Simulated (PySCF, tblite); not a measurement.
# CrF5 radical: changes of charge

Wanted: changes of charge for CrF5 radical (`[F][Cr]([F])([F])([F])[F]`).

Programs: tblite 0.8.0 and PySCF 2.14.0, with routines of our own; each step states its level. All values are computed. Atoms count from 0.

## (1) The starting structure

6 atoms, charge 0, multiplicity 2; geometry from: start built from the parent or by distance geometry.

## (2) Optimising the geometry with GFN2-xTB

What the job is given:

```
{"job": {"kind": "relax", "xc": "GFN2-xTB", "basis": "xTB"}, "charge": 0, "multiplicity": 2}
Cr     0.069500     0.087500    -0.004000
F      0.039900     0.117900     1.739300
F      0.101800     0.117000    -1.756300
F      1.682800    -0.206200    -0.005600
F     -1.048600     1.336700     0.005700
F     -0.839100    -1.448900    -0.022300
```

The run is started by

```
> OMP_NUM_THREADS=1 python redox_run.py task.json out
```

One launch serves the whole session: the jobs run in the order shown.

Standard output:

```text
step      E/eV     max force
  0    -704.62416    0.600
  1    -704.63131    0.204
  2    -704.63375    0.117
  3    -704.63455    0.093
  4    -704.63550    0.085
  5    -704.63584    0.054
  6    -704.63603    0.047
  7    -704.63616    0.041
  8    -704.63624    0.028
  9    -704.63627    0.013
 10    -704.63628    0.010
```

Relaxation path:

```
step  energy from step 0 (eV)  largest force (eV/Å)
   0                   0.0000                0.6004
   1                  -0.0072                0.2044
   2                  -0.0096                0.1172
   3                  -0.0104                0.0933
   4                  -0.0113                0.0855
   5                  -0.0117                0.0536
   6                  -0.0119                0.0470
   7                  -0.0120                0.0410
   8                  -0.0121                0.0281
   9                  -0.0121                0.0128
  10                  -0.0121                0.0099
```

Close pairs (by a distance rule), those that changed most:

```
  bond  before (Å)  after (Å)  change (Å)
Cr0–F3       1.640      1.662      +0.022
Cr0–F1       1.744      1.761      +0.017
Cr0–F4       1.677      1.663      -0.014
Cr0–F5       1.785      1.775      -0.011
Cr0–F2       1.753      1.761      +0.008
```

The next job starts from the end point, and lists it.

## (3) Infrared spectrum with GFN2-xTB

What the job is given:

```
{"job": {"kind": "ir", "xc": "GFN2-xTB", "basis": "xTB"}, "charge": 0, "multiplicity": 2}
Cr     0.055474     0.092907    -0.006107
F      0.052585     0.108223     1.754762
F      0.088898     0.122444    -1.766359
F      1.688918    -0.211899     0.009798
F     -1.048190     1.336329    -0.012642
F     -0.831451    -1.444013    -0.022602
```

Standard output:

```text
mode    cm-1     km/mol
  1     113.2      1.95
  2     125.8      1.01
  3     152.1      6.60
  4     242.3     69.37
  5     283.9     25.75
  6     285.4      0.05
  7     337.1     28.38
  8     454.0      0.29
  9     518.0     13.29
 10     568.3     72.29
 11     605.6    245.03
 12     636.7    156.15
ZPE 25.853  H(298)-E 48.203  G(298)-E -58.333 kJ/mol  S 357.32 J/(mol K)
```

The strongest bands and the atoms that carry them (share of the mass-weighted mode):

```
cm⁻¹  km/mol                                atoms
 152     6.6            F5 55 %, F2 19 %, F1 18 %
 242    69.4           F1 30 %, F2 30 %, Cr0 28 %
 284    25.8  Cr0 30 %, F2 18 %, F1 18 %, F5 17 %
 337    28.4           F3 32 %, F4 28 %, Cr0 18 %
 518    13.3            F5 41 %, F3 16 %, F4 15 %
 568    72.3  F4 28 %, F5 23 %, F3 23 %, Cr0 23 %
 606   245.0           Cr0 44 %, F2 28 %, F1 28 %
 637   156.2           F3 35 %, Cr0 33 %, F4 32 %
```

## (4) Geometry optimisation at BP86-D3(BJ)/def2-SVP

The job, as its differences from that of step 3:

```diff
@@ -1,2 +1,2 @@
-{"job": {"kind": "ir", "xc": "GFN2-xTB", "basis": "xTB"}, "charge": 0, "multiplicity": 2}
+{"job": {"xc": "BP86", "basis": "def2-SVP", "d3": "d3bj", "grid": 1, "kind": "geom"}, "charge": 0, "multiplicity": 2}
 Cr     0.055474     0.092907    -0.006107
```

Standard output:

```text
step   0  E = -1543.42209744  max force = 0.057579
step   1  E = -1543.42954744  max force = 0.019194
step   2  E = -1543.43043053  max force = 0.004752
step   3  E = -1543.43041948  max force = 0.005013
step   4  E = -1543.43061566  max force = 0.001161
step   5  E = -1543.43062587  max force = 0.001015
step   6  E = -1543.43063607  max force = 0.000355
optimisation converged
```

Wall time 3.2 min (1 thread of Arm Neoverse N1, shared host); peak memory 0.41 GiB.

The steps of the relaxation:

```
step  energy from step 0 (eV)  largest force component (eV/Å)
   0                   0.0000                          2.9608
   1                  -0.2027                          0.9870
   2                  -0.2268                          0.2444
   3                  -0.2265                          0.2578
   4                  -0.2318                          0.0597
   5                  -0.2321                          0.0522
   6                  -0.2323                          0.0183
```

Distances of close pairs at the start and the end, largest changes first:

```
  bond  before (Å)  after (Å)  change (Å)
Cr0–F5       1.775      1.699      -0.075
Cr0–F3       1.662      1.686      +0.025
Cr0–F4       1.663      1.687      +0.024
Cr0–F1       1.761      1.749      -0.012
Cr0–F2       1.761      1.749      -0.012
```

The final coordinates are the input of the step that follows.

```
                         at the end point                value
  point group (found at 0.08 Å tolerance)                  C2v
rotational constants (GHz, main isotopes)  3.103, 2.601, 2.515
                        dipole moment (D)                 0.36
                                     ⟨S²⟩                0.757
```

## (5) Single point (CrF5 radical): PBE0-D3(BJ)/ma-def2-SVP

Geometry: BP86-D3(BJ)/def2-SVP.

What the job is given:

```
{"job": {"kind": "sp", "xc": "PBE0", "basis": "ma-def2-SVP", "d3": "d3bj", "grid": 2}, "charge": 0, "multiplicity": 2}
Cr     0.016547     0.024955    -0.007108
F      0.006088     0.006677     1.741572
F      0.006829     0.007806    -1.755694
F      1.702552    -0.001903    -0.006587
F     -0.919542     1.428050    -0.008086
F     -0.806355    -1.461764    -0.007208
```

Standard output:

```text
coarse grid: 33952 points
cycle   1  E = -1542.1663983724  dE =  3.312e-01  |g| = 9.704e-01  |ddm| = 3.479e+00
cycle   2  E = -1525.4415263594  dE =  1.672e+01  |g| = 5.384e+00  |ddm| = 9.178e+00
cycle   3  E = -1541.9102643252  dE = -1.647e+01  |g| = 1.398e+00  |ddm| = 7.412e+00
cycle   4  E = -1542.4626367552  dE = -5.524e-01  |g| = 4.387e-01  |ddm| = 1.676e+00
cycle   5  E = -1542.5271518971  dE = -6.452e-02  |g| = 1.221e-01  |ddm| = 6.164e-01
cycle   6  E = -1542.5308691218  dE = -3.717e-03  |g| = 7.532e-02  |ddm| = 1.568e-01
cycle   7  E = -1542.5326636843  dE = -1.795e-03  |g| = 3.130e-02  |ddm| = 8.450e-02
cycle   8  E = -1542.5330321188  dE = -3.684e-04  |g| = 9.163e-03  |ddm| = 3.095e-02
cycle   9  E = -1542.5331152096  dE = -8.309e-05  |g| = 2.321e-03  |ddm| = 2.479e-02
cycle  10  E = -1542.5331360224  dE = -2.081e-05  |g| = 2.736e-03  |ddm| = 1.471e-02
cycle  11  E = -1542.5331456350  dE = -9.613e-06  |g| = 1.745e-03  |ddm| = 9.781e-03
final grid: 71280 points
cycle  12  E = -1542.5326829830  dE =  1.137e-05  |g| = 6.245e-03  |ddm| = 1.020e-02
cycle  13  E = -1542.5324302831  dE =  2.527e-04  |g| = 2.748e-02  |ddm| = 4.152e-02
cycle  14  E = -1542.5326949382  dE = -2.647e-04  |g| = 2.844e-03  |ddm| = 3.540e-02
cycle  15  E = -1542.5326980564  dE = -3.118e-06  |g| = 3.227e-04  |ddm| = 2.737e-03
cycle  16  E = -1542.5326986753  dE = -6.189e-07  |g| = 3.554e-04  |ddm| = 2.797e-03
cycle  17  E = -1542.5326988392  dE = -1.640e-07  |g| = 1.502e-04  |ddm| = 1.332e-03
cycle  18  E = -1542.5326988701  dE = -3.084e-08  |g| = 5.141e-05  |ddm| = 7.538e-04
cycle  19  E = -1542.5326988714  dE = -1.338e-09  |g| = 2.547e-05  |ddm| = 7.702e-05
converged SCF energy = -1542.5326988714
```

It took 1.9 min on 1 thread of Arm Neoverse N1, shared host; peak memory 0.58 GiB.

## (6) Single point (CrF5+): PBE0-D3(BJ)/ma-def2-SVP

Geometry: BP86-D3(BJ)/def2-SVP, that of another charge or spin state.

What the job is given:

```
{"job": {"kind": "sp", "xc": "PBE0", "basis": "ma-def2-SVP", "d3": "d3bj", "grid": 2}, "charge": 1, "multiplicity": 1}
Cr     0.016547     0.024955    -0.007108
F      0.006088     0.006677     1.741572
F      0.006829     0.007806    -1.755694
F      1.702552    -0.001903    -0.006587
F     -0.919542     1.428050    -0.008086
F     -0.806355    -1.461764    -0.007208
```

Standard output:

```text
coarse grid: 33952 points
cycle   1  E = -1541.1070713033  dE =  1.391e+00  |g| = 2.004e+00  |ddm| = 4.875e+00
cycle   2  E = -1519.8321971971  dE =  2.127e+01  |g| = 7.360e+00  |ddm| = 2.299e+01
cycle   3  E = -1536.1461830866  dE = -1.631e+01  |g| = 6.100e+00  |ddm| = 1.893e+01
cycle   4  E = -1541.6491017854  dE = -5.503e+00  |g| = 1.463e+00  |ddm| = 4.327e+00
cycle   5  E = -1541.8282154039  dE = -1.791e-01  |g| = 1.164e+00  |ddm| = 1.504e+00
cycle   6  E = -1541.8867309082  dE = -5.852e-02  |g| = 9.747e-01  |ddm| = 3.635e-01
cycle   7  E = -1541.9005171431  dE = -1.379e-02  |g| = 9.263e-01  |ddm| = 1.189e-01
cycle   8  E = -1541.9337878976  dE = -3.327e-02  |g| = 7.962e-01  |ddm| = 1.343e-01
cycle   9  E = -1541.9989444379  dE = -6.516e-02  |g| = 4.310e-01  |ddm| = 3.464e-01
cycle  10  E = -1542.0192122816  dE = -2.027e-02  |g| = 2.291e-01  |ddm| = 5.165e-01
cycle  11  E = -1542.0289172048  dE = -9.705e-03  |g| = 4.040e-02  |ddm| = 1.722e-01
cycle  12  E = -1542.0290611441  dE = -1.439e-04  |g| = 2.903e-02  |ddm| = 4.336e-02
cycle  13  E = -1542.0292231237  dE = -1.620e-04  |g| = 4.974e-03  |ddm| = 2.589e-02
cycle  14  E = -1542.0292295341  dE = -6.410e-06  |g| = 1.334e-03  |ddm| = 8.120e-03
final grid: 71280 points
cycle  15  E = -1542.0287914142  dE =  9.034e-06  |g| = 7.603e-03  |ddm| = 7.998e-03
cycle  16  E = -1542.0284105027  dE =  3.809e-04  |g| = 4.908e-02  |ddm| = 4.875e-02
cycle  17  E = -1542.0287989424  dE = -3.884e-04  |g| = 3.288e-03  |ddm| = 4.342e-02
cycle  18  E = -1542.0288010391  dE = -2.097e-06  |g| = 2.312e-04  |ddm| = 2.643e-03
cycle  19  E = -1542.0288010440  dE = -4.893e-09  |g| = 1.882e-04  |ddm| = 2.957e-04
cycle  20  E = -1542.0288010512  dE = -7.205e-09  |g| = 4.600e-05  |ddm| = 1.897e-04
converged SCF energy = -1542.0288010512
```

Wall time 10 s (1 thread of Arm Neoverse N1, shared host); peak memory 0.55 GiB.

## (7) Relaxing the molecule with GFN2-xTB

This step treats CrF₅+.

What the job is given:

```
{"job": {"kind": "relax", "xc": "GFN2-xTB", "basis": "xTB"}, "charge": 1, "multiplicity": 1}
Cr     0.032800     0.018800    -0.012400
F     -0.004600     0.015300     1.718600
F      0.024300     0.000200    -1.752500
F      1.700100     0.012700    -0.027200
F     -0.922800     1.424200     0.003300
F     -0.817400    -1.463500    -0.016000
```

Standard output:

```text
step      E/eV     max force
  0    -688.41938    1.403
  1    -688.48219    1.133
  2    -688.56141    0.514
  3    -688.56848    0.201
  4    -688.57013    0.113
  5    -688.57111    0.100
  6    -688.57149    0.087
  7    -688.57183    0.044
  8    -688.57195    0.040
  9    -688.57209    0.044
 10    -688.57228    0.058
 11    -688.57249    0.051
 12    -688.57269    0.042
 13    -688.57287    0.059
 14    -688.57304    0.058
 15    -688.57314    0.031
 16    -688.57316    0.010
 17    -688.57317    0.002
```

Relaxation path:

```
step  energy from step 0 (eV)  largest force (eV/Å)
   0                   0.0000                1.4031
   1                  -0.0628                1.1332
   2                  -0.1420                0.5137
   3                  -0.1491                0.2011
   4                  -0.1507                0.1129
   5                  -0.1517                0.0996
   6                  -0.1521                0.0870
   7                  -0.1524                0.0441
   8                  -0.1526                0.0403
   9                  -0.1527                0.0440
  10                  -0.1529                0.0576
  11                  -0.1531                0.0511
  12                  -0.1533                0.0420
  13                  -0.1535                0.0591
  14                  -0.1537                0.0578
  15                  -0.1538                0.0312
  16                  -0.1538                0.0105
  17                  -0.1538                0.0020
```

Distances of close pairs at the start and the end, largest changes first:

```
  bond  before (Å)  after (Å)  change (Å)
Cr0–F2       1.740      1.653      -0.088
Cr0–F1       1.731      1.653      -0.079
Cr0–F5       1.709      1.673      -0.035
Cr0–F4       1.700      1.673      -0.026
Cr0–F3       1.667      1.673      +0.006
```

The next job starts from the end point, and lists it.

## (8) Vibrational analysis with GFN2-xTB

What the job is given:

```
{"job": {"kind": "ir", "xc": "GFN2-xTB", "basis": "xTB"}, "charge": 1, "multiplicity": 1}
Cr     0.001970     0.001543    -0.014400
F     -0.000287     0.001463     1.638257
F      0.003340     0.002320    -1.667061
F      1.674831     0.040799    -0.012535
F     -0.869590     1.429964    -0.014992
F     -0.797900    -1.468288    -0.015529
```

Standard output:

```text
mode    cm-1     km/mol
  1     127.7      0.12
  2     128.5      0.12
  3     326.8     61.79
  4     326.9     61.81
  5     369.2     61.84
  6     369.8      0.98
  7     370.2      0.79
  8     488.1      0.00
  9     566.7      0.00
 10     631.3     75.67
 11     631.6     75.74
 12     740.0    165.69
ZPE 30.367  H(298)-E 50.670  G(298)-E -46.815 kJ/mol  S 326.97 J/(mol K)
```

Which atoms move in the most intense modes:

```
cm⁻¹  km/mol                                atoms
 327    61.8           Cr0 34 %, F2 25 %, F1 25 %
 327    61.8           Cr0 34 %, F2 25 %, F1 25 %
 369    61.8  F3 30 %, Cr0 24 %, F5 18 %, F4 14 %
 370     1.0   F5 31 %, F3 24 %, F1 22 %, F2 21 %
 370     0.8            F4 43 %, F1 22 %, F2 22 %
 631    75.7           F5 39 %, F3 32 %, Cr0 29 %
 632    75.7           F4 47 %, Cr0 29 %, F3 16 %
 740   165.7           Cr0 40 %, F1 30 %, F2 30 %
```

## (9) Geometry optimisation at BP86-D3(BJ)/def2-SVP

This step treats CrF₅+.

The job, as its differences from that of step 8:

```diff
@@ -1,2 +1,2 @@
-{"job": {"kind": "ir", "xc": "GFN2-xTB", "basis": "xTB"}, "charge": 1, "multiplicity": 1}
+{"job": {"xc": "BP86", "basis": "def2-SVP", "d3": "d3bj", "grid": 1, "kind": "geom"}, "charge": 1, "multiplicity": 1}
 Cr     0.001970     0.001543    -0.014400
```

Standard output:

```text
step   0  E = -1542.99991682  max force = 0.031624
step   1  E = -1543.00286491  max force = 0.005473
step   2  E = -1543.00305638  max force = 0.000752
step   3  E = -1543.00303944  max force = 0.001375
step   4  E = -1543.00306667  max force = 0.000362
optimisation converged
```

Run time: 49 s. Hardware: 1 thread of Arm Neoverse N1, shared host; peak memory 0.37 GiB.

Step by step:

```
step  energy from step 0 (eV)  largest force component (eV/Å)
   0                   0.0000                          1.6262
   1                  -0.0802                          0.2814
   2                  -0.0854                          0.0387
   3                  -0.0850                          0.0707
   4                  -0.0857                          0.0186
```

Close pairs (by a distance rule), those that changed most:

```
  bond  before (Å)  after (Å)  change (Å)
Cr0–F1       1.653      1.704      +0.051
Cr0–F2       1.653      1.704      +0.051
Cr0–F5       1.673      1.660      -0.013
Cr0–F3       1.673      1.660      -0.013
Cr0–F4       1.673      1.661      -0.013
```

The next job starts from the end point, and lists it.

```
                         at the end point                value
  point group (found at 0.08 Å tolerance)                  D3h
rotational constants (GHz, main isotopes)  3.216, 2.678, 2.674
```

## (10) Single point (CrF₅ radical): PBE0-D3(BJ)/ma-def2-SVP

Geometry: BP86-D3(BJ)/def2-SVP, that of another charge or spin state.

What the job is given:

```
{"job": {"kind": "sp", "xc": "PBE0", "basis": "ma-def2-SVP", "d3": "d3bj", "grid": 2}, "charge": 0, "multiplicity": 2}
Cr     0.002041     0.000680    -0.014325
F      0.002867     0.005780     1.689213
F      0.002321     0.002953    -1.717852
F      1.662452     0.010985    -0.014090
F     -0.841001     1.431488    -0.013201
F     -0.816317    -1.444084    -0.016006
```

Standard output:

```text
coarse grid: 33952 points
cycle   1  E = -1542.2153898367  dE =  4.282e-01  |g| = 9.211e-01  |ddm| = 3.075e+00
cycle   2  E = -1528.7697646860  dE =  1.345e+01  |g| = 5.387e+00  |ddm| = 6.136e+00
cycle   3  E = -1542.2338566297  dE = -1.346e+01  |g| = 9.598e-01  |ddm| = 5.094e+00
cycle   4  E = -1542.4684840051  dE = -2.346e-01  |g| = 4.210e-01  |ddm| = 1.052e+00
cycle   5  E = -1542.5269634260  dE = -5.848e-02  |g| = 1.085e-01  |ddm| = 4.019e-01
cycle   6  E = -1542.5305814139  dE = -3.618e-03  |g| = 4.987e-02  |ddm| = 1.053e-01
cycle   7  E = -1542.5311916332  dE = -6.102e-04  |g| = 3.066e-02  |ddm| = 5.479e-02
cycle   8  E = -1542.5315478395  dE = -3.562e-04  |g| = 5.904e-03  |ddm| = 2.521e-02
cycle   9  E = -1542.5315850287  dE = -3.719e-05  |g| = 2.684e-03  |ddm| = 1.402e-02
cycle  10  E = -1542.5315907413  dE = -5.713e-06  |g| = 2.099e-03  |ddm| = 4.204e-03
final grid: 71280 points
cycle  11  E = -1542.5310473623  dE =  1.954e-07  |g| = 4.494e-03  |ddm| = 6.718e-03
cycle  12  E = -1542.5310003809  dE =  4.698e-05  |g| = 1.250e-02  |ddm| = 1.357e-02
cycle  13  E = -1542.5310556094  dE = -5.523e-05  |g| = 2.473e-03  |ddm| = 1.102e-02
cycle  14  E = -1542.5310579473  dE = -2.338e-06  |g| = 5.927e-04  |ddm| = 2.809e-03
cycle  15  E = -1542.5310595364  dE = -1.589e-06  |g| = 5.789e-04  |ddm| = 4.855e-03
cycle  16  E = -1542.5310597231  dE = -1.867e-07  |g| = 1.071e-04  |ddm| = 1.038e-03
cycle  17  E = -1542.5310597339  dE = -1.075e-08  |g| = 7.042e-05  |ddm| = 2.152e-04
cycle  18  E = -1542.5310597415  dE = -7.606e-09  |g| = 4.259e-05  |ddm| = 1.774e-04
converged SCF energy = -1542.5310597415
```

Run time: 1.7 min. Hardware: 1 thread of Arm Neoverse N1, shared host; peak memory 0.56 GiB.

(Continued in part 2 of 3.)
